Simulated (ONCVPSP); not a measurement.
**An ONCV potential for Ni, from input to tests**

Aim: build the potential from the settings below, then test how well it stands in for the atom: other configurations, scattering, ghost states and the plane-wave cutoff that it needs.

Method: ONCVPSP 4.0.1.1 (patched build), PBEsol, scalar-relativistic.

### 1 Starting point

The settings as typed:

```json
{
  "element": "nickel (Ni, Z = 28)",
  "type": "optimised norm-conserving Vanderbilt (ONCV)",
  "frozen core": "[Ne]",
  "valence charge": "18",
  "reference configuration": "3s2 3p6 3d8 4s1 4p1",
  "partial waves": "3s+4s: rc 1.15 bohr, ncon 4, nbas 9, qcut 10.2 1/bohr, 3 projectors, debl 0.4 Ha; 3p+4p: rc 1.30 bohr, ncon 3, nbas 6, qcut 9.6 1/bohr, 2 projectors; 3d: rc 0.80 bohr, ncon 3, nbas 8, qcut 13.1 1/bohr, 2 projectors, debl 3.4 Ha",
  "local potential": "polynomial inside 0.65 bohr (lpopt 5, dvloc0 6 Ha)",
  "core correction": "Teter function, fcfact 3, rcfact 1.7"
}
```

The nodes and maxima of the atom's own shells, from an earlier all-electron run, set the scale for the radii.

All-electron outer shells of the reference configuration (PBEsol, scalar-relativistic, ld1.x):

```json
{"shell": "2s", "level (eV)": "-982.73", "outermost node (bohr)": "0.07", "outermost maximum (bohr)": "0.21"}
{"shell": "2p", "level (eV)": "-846.04", "outermost node (bohr)": "–", "outermost maximum (bohr)": "0.16"}
{"shell": "3s", "level (eV)": "-112.75", "outermost node (bohr)": "0.30", "outermost maximum (bohr)": "0.64"}
{"shell": "3p", "level (eV)": "-73.24", "outermost node (bohr)": "0.27", "outermost maximum (bohr)": "0.65"}
{"shell": "3d", "level (eV)": "-10.83", "outermost node (bohr)": "–", "outermost maximum (bohr)": "0.63"}
{"shell": "4s", "level (eV)": "-6.89", "outermost node (bohr)": "0.92", "outermost maximum (bohr)": "2.18"}
{"shell": "4p", "level (eV)": "-2.11", "outermost node (bohr)": "1.00", "outermost maximum (bohr)": "3.02"}
```

### 2 Generation

Input file Ni.dat:

```
# ATOM AND REFERENCE CONFIGURATION
# atsym  z   nc   nv     iexc    psfile
  Ni 28.00    3    5  -116133      upf
#
#   n    l    f
    1    0    2.00
    2    0    2.00
    2    1    6.00
    3    0    2.00
    3    1    6.00
    3    2    8.00
    4    0    1.00
    4    1    1.00
#
# PSEUDOPOTENTIAL AND OPTIMIZATION
# lmax
    2
#
#   l,   rc,      ep,       ncon, nbas, qcut
    0    1.15    0.00    4    9   10.20
    1    1.30    0.00    3    6    9.60
    2    0.80    0.00    3    8   13.10
#
# LOCAL POTENTIAL
# lloc, lpopt,  rc(5),   dvloc0
    4    5    0.65    6.00
#
# VANDERBILT-KLEINMAN-BYLANDER PROJECTORs
# l, nproj, debl
    0    3    0.40
    1    2    0.90
    2    2    3.40
#
# MODEL CORE CHARGE
# icmod, fcfact, rcfact
    3    3.00    1.70
#
# LOG DERIVATIVE ANALYSIS
# epsh1, epsh2, depsh
   -6.00    5.00    0.04
#
# OUTPUT GRID
# rlmax, drl
    6.00    0.01
#
# TEST CONFIGURATIONS
# ncnf
    4
# nvcnf
#   n    l    f
    5
    3    0    2.00
    3    1    6.00
    3    2    8.00
    4    0    2.00
    4    1    0.00
#
    5
    3    0    2.00
    3    1    6.00
    3    2    8.00
    4    0    1.00
    4    1    0.00
#
    5
    3    0    2.00
    3    1    6.00
    3    2    8.00
    4    0    0.00
    4    1    0.00
#
    5
    3    0    2.00
    3    1    6.00
    3    2    9.00
    4    0    0.00
    4    1    0.00
#
```

Command:

```sh
$ oncvpsp.x < Ni.dat > Ni.out
```

What the program wrote to Ni.out (without the consistency checks and plot data):

```text
ONCVPSP  (Optimized Norm-Conservinng Vanderbilt PSeudopotential)
scalar-relativistic version 4.0.1.1, modified

#   n    l    f        energy (Ha)
    1    0    2.00    -3.0157677E+02
    2    0    2.00    -3.6114657E+01
    2    1    6.00    -3.1091565E+01
    3    0    2.00    -4.1436074E+00
    3    1    6.00    -2.6913756E+00
    3    2    8.00    -3.9786537E-01
    4    0    1.00    -2.5334737E-01
    4    1    1.00    -7.7591784E-02

Reference configufation results
  iterations    31
  all-electron total energy (Ha)   -1.51906567D+03

Begin loop to  construct optimized pseudo wave functions
and semi-local pseudopoentials for all angular momenta

   Wellstate for l =  0  n =  5
     eigenvalue =   0.1467
     asymptotic potential =   0.6467
     half-point radius =  8.9171

Calculating optimized projector #   1

 for l=   0

    Fraction of norm inside rc  0.919256
    Optimizing pswf for qcut=  10.21 a_B^-1,  ecut=  52.13 Ha
    Residual kinetic energy error=  8.58D-06 Ha

    Energy error per electron        Cutoff
         Ha          eV             Ha
         0.01000     0.27211       28.58
         0.00100     0.02721       38.21
         0.00010     0.00272       45.29
         0.00001     0.00027       52.72

Calculating optimized projector #   2

 for l=   0

    Fraction of norm inside rc  0.034570
    Optimizing pswf for qcut=  10.21 a_B^-1,  ecut=  52.13 Ha
    Residual kinetic energy error=  3.97D-06 Ha

    Energy error per electron        Cutoff
         Ha          eV             Ha
         0.01000     0.27211        9.99
         0.00100     0.02721       32.52
         0.00010     0.00272       41.85
         0.00001     0.00027       49.20

Calculating optimized projector #   3

 for l=   0

    Fraction of norm inside rc  0.014239
    Optimizing pswf for qcut=  10.21 a_B^-1,  ecut=  52.13 Ha
    Residual kinetic energy error=  1.84D-06 Ha

    Energy error per electron        Cutoff
         Ha          eV             Ha
         0.01000     0.27211        7.59
         0.00100     0.02721       28.23
         0.00010     0.00272       39.31
         0.00001     0.00027       47.12

Calculating optimized projector #   1

 for l=   1

    Fraction of norm inside rc  0.932747
    Optimizing pswf for qcut=   9.61 a_B^-1,  ecut=  46.13 Ha
    Residual kinetic energy error=  5.87D-06 Ha

    Energy error per electron        Cutoff
         Ha          eV             Ha
         0.01000     0.27211       28.74
         0.00100     0.02721       35.23
         0.00010     0.00272       40.44
         0.00001     0.00027       44.83

Calculating optimized projector #   2

 for l=   1

    Fraction of norm inside rc  0.017164
    Optimizing pswf for qcut=   9.61 a_B^-1,  ecut=  46.13 Ha
    Residual kinetic energy error=  6.25D-07 Ha

    Energy error per electron        Cutoff
         Ha          eV             Ha
         0.01000     0.27211       17.95
         0.00100     0.02721       26.98
         0.00010     0.00272       34.49
         0.00001     0.00027       40.44

   Wellstate for l =  2  n =  5
     eigenvalue =   3.0021
     asymptotic potential =   3.5021
     half-point radius =  2.7323

Calculating optimized projector #   1

 for l=   2

    Fraction of norm inside rc  0.451457
    Optimizing pswf for qcut=  13.09 a_B^-1,  ecut=  85.68 Ha
    Residual kinetic energy error=  3.38D-03 Ha

    Energy error per electron        Cutoff
         Ha          eV             Ha
         0.01000     0.27211       77.07
         0.00100     0.02721      190.68
         0.00010     0.00272      515.17

Calculating optimized projector #   2

 for l=   2

    Fraction of norm inside rc  0.055662
    Optimizing pswf for qcut=  13.09 a_B^-1,  ecut=  85.68 Ha
    Residual kinetic energy error=  1.73D-03 Ha

    Energy error per electron        Cutoff
         Ha          eV             Ha
         0.01000     0.27211       72.46
         0.00100     0.02721       90.12
         0.00010     0.00272      198.71
         0.00001     0.00027      415.02

Construct Vanderbilt / Kleinmman-Bylander projectors

B matrix Hermiticity error, ll=   0
   1   2    4.4094E-04
   1   3   -3.1132E-04
   2   3    8.1113E-06

  Orthonormal projector coefficients  1.8563E+02  1.7887E+01  2.8545E+00

B matrix Hermiticity error, ll=   1
   1   2    1.7114E-04

  Orthonormal projector coefficients -7.1681E+00  5.8268E+00

B matrix Hermiticity error, ll=   2
   1   2   -4.0806E-04

  Orthonormal projector coefficients -1.7454E+01 -6.9725E+00

Model core correction analysis
  based on d2Exc/dn_idn_j

d2excae - all-electron derivatives

   -4.262316D-02   -3.972228D-02   -2.942004D-02   -2.057122D-03
   -7.845622D-04
   -3.972247D-02   -3.822576D-02   -2.905676D-02   -2.506415D-03
   -9.004331D-04
   -2.942041D-02   -2.905697D-02   -2.699535D-02   -7.393270D-03
   -3.019532D-03
   -2.056995D-03   -2.506143D-03   -7.391232D-03   -3.508429D-02
   -2.611968D-02
   -7.845603D-04   -9.003988D-04   -3.018500D-03   -2.611040D-02
   -3.164883D-02

d2excps - pseudofunction derivatives with no core correction

   -4.795472D-02   -4.111881D-02   -3.269036D-02   -2.537130D-03
   -8.771177D-04
   -4.111950D-02   -3.955454D-02   -3.230683D-02   -2.574831D-03
   -9.390116D-04
   -3.269092D-02   -3.230700D-02   -2.925128D-02   -7.552419D-03
   -3.106890D-03
   -2.537128D-03   -2.574554D-03   -7.550386D-03   -3.513036D-02
   -2.613118D-02
   -8.771368D-04   -9.389770D-04   -3.105862D-03   -2.612190D-02
   -3.165568D-02

rms 2nd derivative error    1.813924E-03

rmatch, rhocmatch    0.3668   67.8745

Teter function model core charge with specified parameters

d2excps - pseudofunction derivatives with core correction

   -3.782712D-02   -3.633385D-02   -2.911684D-02   -1.854015D-03
   -7.235468D-04
   -3.633381D-02   -3.616061D-02   -2.942723D-02   -2.265919D-03
   -8.323376D-04
   -2.911698D-02   -2.942739D-02   -2.670532D-02   -7.329977D-03
   -3.018693D-03
   -1.853862D-03   -2.265631D-03   -7.327937D-03   -3.508444D-02
   -2.612140D-02
   -7.235349D-04   -8.322991D-04   -3.017662D-03   -2.611211D-02
   -3.165239D-02

rms 2nd derivative error    1.428242E-03

Pseudoatom total energy -169.668710

Diagnostic tests using Vanderbilt-Kleinman-Bylander pseudopotentials
  1 or more projectors used as specified by nproj input data

   l    rcore       rmatch      e in        delta e   norm test  slope test

   0   1.1568373   1.1919613  -4.1436074   0.0000030   1.0002128   1.0002063
   0   1.1568373   1.1919613  -0.2533474   0.0000085   1.0000651   1.0000542
   0   1.1568373   1.1919613   0.1466526   0.0000552   1.0004151   1.0004151

   1   1.3038628   1.3434509  -2.6913756  -0.0000730   1.0002378   1.0002226
   1   1.3038628   1.3434509  -0.0775918   0.0000021   1.0000221   1.0000472

   2   0.8031477   0.8275330  -0.3978654  -0.0004418   0.9999844   0.9988778
   2   0.8031477   0.8275330   3.0021346  -0.0002779   1.0003895   1.0003895

 Testing for bound ghosts
   n   l    E NL Schr. Eq   E Basis Diag.   E Cutoff

   1   0       -4.143604       -4.143599    335.35
   2   0       -0.253339       -0.034955    335.35

   2   1       -2.691449       -2.691306     91.77
   3   1       -0.077590        0.174007     91.77

   3   2       -0.398307       -0.335556    532.85

 Testing for highly-localized positive-energy ghosts
       l    <radius>/rc     E Basis Diag.   E Cutoff

       0        0.410287       39.845155    335.35  WARNING - GHOST(+)

       0        0.409306      377.123586    335.35  WARNING - GHOST(+)

Test configuration 0

   n   l     f        eae           eps        diff
   1   0  2.0000 -301.57677348
   2   0  2.0000  -36.11465724
   2   1  6.0000  -31.09156462
   3   0  2.0000   -4.14360742   -4.14360441    3.01D-06
   3   1  6.0000   -2.69137557   -2.69144859   -7.30D-05
   3   2  8.0000   -0.39786537   -0.39830721   -4.42D-04
   4   0  1.0000   -0.25334737   -0.25333887    8.50D-06
   4   1  1.0000   -0.07759178   -0.07758967    2.12D-06

    Total energies and differences
      AE_ref= -1.51906567D+03  AE_tst= -1.51906567D+03  dif=  0.00D+00
      PS_ref= -1.69668710D+02  PS_tst= -1.69668710D+02  dif=  4.26D-13
      PSP excitation error= -4.26D-13

Test configuration 1

   n   l     f        eae           eps        diff
   1   0  2.0000 -301.50409289
   2   0  2.0000  -36.04595739
   2   1  6.0000  -31.02262425
   3   0  2.0000   -4.07099776   -4.07099518    2.58D-06
   3   1  6.0000   -2.61856205   -2.61861392   -5.19D-05
   3   2  8.0000   -0.32709799   -0.32746544   -3.67D-04
   4   0  2.0000   -0.20809704   -0.20809758   -5.39D-07

    Total energies and differences
      AE_ref= -1.51906567D+03  AE_tst= -1.51923584D+03  dif= -1.70D-01
      PS_ref= -1.69668710D+02  PS_tst= -1.69838897D+02  dif= -1.70D-01
      PSP excitation error=  1.48D-05

Test configuration 2

   n   l     f        eae           eps        diff
   1   0  2.0000 -301.84076310
   2   0  2.0000  -36.37529413
   2   1  6.0000  -31.35257772
   3   0  2.0000   -4.40592003   -4.40577218    1.48D-04
   3   1  6.0000   -2.95400625   -2.95402843   -2.22D-05
   3   2  8.0000   -0.65982914   -0.66031521   -4.86D-04
   4   0  1.0000   -0.48425497   -0.48423349    2.15D-05

    Total energies and differences
      AE_ref= -1.51906567D+03  AE_tst= -1.51889271D+03  dif=  1.73D-01
      PS_ref= -1.69668710D+02  PS_tst= -1.69495733D+02  dif=  1.73D-01
      PSP excitation error= -1.31D-05

Test configuration 3

   n   l     f        eae           eps        diff
   1   0  2.0000 -302.23184236
   2   0  2.0000  -36.75496809
   2   1  6.0000  -31.73320281
   3   0  2.0000   -4.79274460   -4.79244551    2.99D-04
   3   1  6.0000   -3.34120912   -3.34118533    2.38D-05
   3   2  8.0000   -1.04147512   -1.04214235   -6.67D-04

    Total energies and differences
      AE_ref= -1.51906567D+03  AE_tst= -1.51825836D+03  dif=  8.07D-01
      PS_ref= -1.69668710D+02  PS_tst= -1.68861378D+02  dif=  8.07D-01
      PSP excitation error= -2.58D-05

Test configuration 4

   n   l     f        eae           eps        diff
   1   0  2.0000 -301.62592916
   2   0  2.0000  -36.13637409
   2   1  6.0000  -31.11603154
   3   0  2.0000   -4.18954863   -4.18823822    1.31D-03
   3   1  6.0000   -2.74324460   -2.74264493    6.00D-04
   3   2  9.0000   -0.47573168   -0.47601276   -2.81D-04

    Total energies and differences
      AE_ref= -1.51906567D+03  AE_tst= -1.51900561D+03  dif=  6.01D-02
      PS_ref= -1.69668710D+02  PS_tst= -1.69609146D+02  dif=  5.96D-02
      PSP excitation error=  4.92D-04
```

It took 8.3 s on 1 thread of Neoverse-N1, shared host.

All-electron and pseudo partial waves u(r) = r·R(r), from the program's wave files:

```csv
r (bohr),3d AE,3d PS,3s AE,3s PS
0.065,0.0348,0.0080,0.0673,0.1565
0.130,0.1647,0.0583,-0.5891,0.3141
0.195,0.3473,0.1739,-0.6481,0.4725
0.260,0.5327,0.3522,-0.2956,0.6294
0.325,0.6924,0.5669,0.1850,0.7799
0.390,0.8158,0.7744,0.6252,0.9175
0.455,0.9022,0.9341,0.9570,1.0345
0.520,0.9550,1.0278,1.1684,1.1239
0.585,0.9800,1.0577,1.2736,1.1799
0.650,0.9835,1.0362,1.2969,1.1999
0.715,0.9712,0.9887,1.2626,1.1850
0.780,0.9477,0.9483,1.1906,1.1389
0.845,0.9167,0.9168,1.0972,1.0682
0.910,0.8810,0.8810,0.9935,0.9804
0.975,0.8425,0.8425,0.8876,0.8832
1.040,0.8027,0.8026,0.7846,0.7837
1.105,0.7626,0.7625,0.6877,0.6875
1.170,0.7230,0.7229,0.5986,0.5985
1.235,0.6843,0.6841,0.5181,0.5179
1.300,0.6468,0.6466,0.4463,0.4462
1.365,0.6108,0.6106,0.3829,0.3828
1.430,0.5763,0.5762,0.3274,0.3273
1.495,0.5436,0.5434,0.2791,0.2791
1.560,0.5124,0.5123,0.2374,0.2374
1.625,0.4830,0.4828,0.2015,0.2014
1.690,0.4551,0.4549,0.1706,0.1706
```

Densities times 4π (e/bohr³); a dash where the program caps the true core:

```csv
r (bohr),pseudo valence,true core,model core
0.065,13.58,–,196.7
0.195,29.6,–,149
0.325,58.62,134.7,84.2
0.455,71.64,15.41,34.19
0.585,58.66,1.617,9.233
0.715,37.86,0.1652,1.389
0.845,22.72,0.01682,0.06282
0.975,13,0.001729,0.001975
1.105,7.35,0.0001803,0.002634
1.235,4.254,1.889e-05,1.145e-05
1.365,2.562,2.036e-06,0.0001938
1.495,1.612,2.067e-07,2.997e-05
1.625,1.064,0,1.253e-05
```

### 3 Transferability, from the output's test configurations

Excitation and ionisation energies from 3s2 3p6 3d8 4s1 4p1, with the error of the potential.

| valence configuration | charge | ΔE all-electron (eV) | error AE − PS (meV) |
| --- | --- | --- | --- |
| 3s2 3p6 3d8 4s2 4p0 | 0 | -4.631 | +0.4 |
| 3s2 3p6 3d8 4s1 4p0 | +1 | 4.707 | -0.4 |
| 3s2 3p6 3d8 4s0 4p0 | +2 | 21.968 | -0.7 |
| 3s2 3p6 3d9 4s0 4p0 | +1 | 1.634 | +13 |

### 4 Scattering by logarithmic derivatives

Taken from the files of the generation run. The phase is arctan(r·R′/R) of the radial function R, unwrapped, with energies in Ha. A pole is an energy at which the radial function vanishes at the test radius. The pseudo phase is shifted by a multiple of π to meet the all-electron one at the reference energy. Levels narrower than the energy grid can be missing from the poles. The last column is the largest difference on the grid between −0.5 and +0.5 Ha.

| channel | radius (bohr) | reference (Ha) | poles AE | poles PS | window around the reference with phases within 0.05 rad (Ha) | largest difference near zero (rad) |
| --- | --- | --- | --- | --- | --- | --- |
| s | 1.17 | -0.25 | -3.10 | -3.10 | the whole range | 0.000 |
| p | 1.32 | -0.08 | -2.07 | -2.07 | the whole range | 0.000 |
| d | 0.81 | -0.40 | 4.49 | 4.49 | the whole range | 0.000 |

Phases (rad) along the scan:

```csv
E (Ha),d AE,d PS,p AE,p PS
-5.96,0.896,0.896,1.206,1.206
-5.40,0.823,0.823,1.155,1.155
-4.84,0.730,0.730,1.073,1.073
-4.28,0.610,0.609,0.915,0.915
-3.72,0.451,0.451,0.487,0.487
-3.16,0.245,0.245,-0.685,-0.685
-2.60,-0.008,-0.009,-1.354,-1.354
-2.04,-0.289,-0.289,-1.580,-1.580
-1.48,-0.559,-0.559,-1.700,-1.700
-0.92,-0.787,-0.788,-1.790,-1.790
-0.36,-0.967,-0.967,-1.876,-1.876
0.20,-1.105,-1.105,-1.974,-1.974
0.76,-1.212,-1.212,-2.106,-2.106
1.32,-1.296,-1.296,-2.306,-2.306
1.88,-1.364,-1.364,-2.640,-2.639
2.44,-1.420,-1.420,-3.153,-3.152
3.00,-1.468,-1.468,-3.680,-3.679
3.56,-1.510,-1.510,-4.029,-4.029
4.12,-1.548,-1.548,-4.233,-4.234
4.68,-1.582,-1.582,-4.360,-4.361
```

### 5 Convergence and ghost test

From the same output: the cutoffs (Ha) at which the residual kinetic energy of the hardest occupied pseudo-wave falls to 1 and 0.1 mHa per electron are 191 Ha and 515 Ha.

The program's own ghost test: no bound ghost flagged; GHOST(+) flagged for s at 1084.2 eV, s at 10262.1 eV.

Cutoff (Ha) at which the first wave of each channel reaches a given error (Ha per electron):

```csv
error,s,p,d
1.0e-02,28.6,28.7,77.1
3.2e-03,33.8,32.3,87.3
1.0e-03,38.2,35.2,190.7
3.2e-04,41.7,37.8,386.0
1.0e-04,45.3,40.4,515.2
3.2e-05,48.2,42.7,690.3
```

### 6 What came out

```
                                                quantity                                                   value
  cutoffs for 1 and 0.1 mHa per electron, occupied waves                                       191 Ha and 515 Ha
                                            bound ghosts                                              none found
                                          GHOST(+) flags  s at 1084 eV (1 near or above the test basis's cutoff)
                       largest miss of a reference level                                             12 meV (3d)
                            largest test error (AE − PS)                        +13 meV, for 3s2 3p6 3d9 4s0 4p0
largest phase difference near zero energy, channels read                                               0.000 rad
 rms error of d²Exc/dn², without and with the model core                                       1.81 and 1.43 mHa
```

What this shows: By total energies transferability is good: the largest error is 13 meV on 1.6 eV, for 3s2 3p6 3d9 4s0 4p0. It counts as very hard, with 191 Ha needed at the looser tolerance. The tighter tolerance needs 515 Ha, and converged work needs a cutoff nearer that. At the looser tolerance the 3d wave is the slowest; 3s needs 38 Ha. No bound ghost shows below the valence levels. Near zero energy the phases of the channels with partial waves agree within 0.001 rad. The program also flags highly localised states, GHOST(+) (s). These are tests on the free atom; a crystal test is still owed.
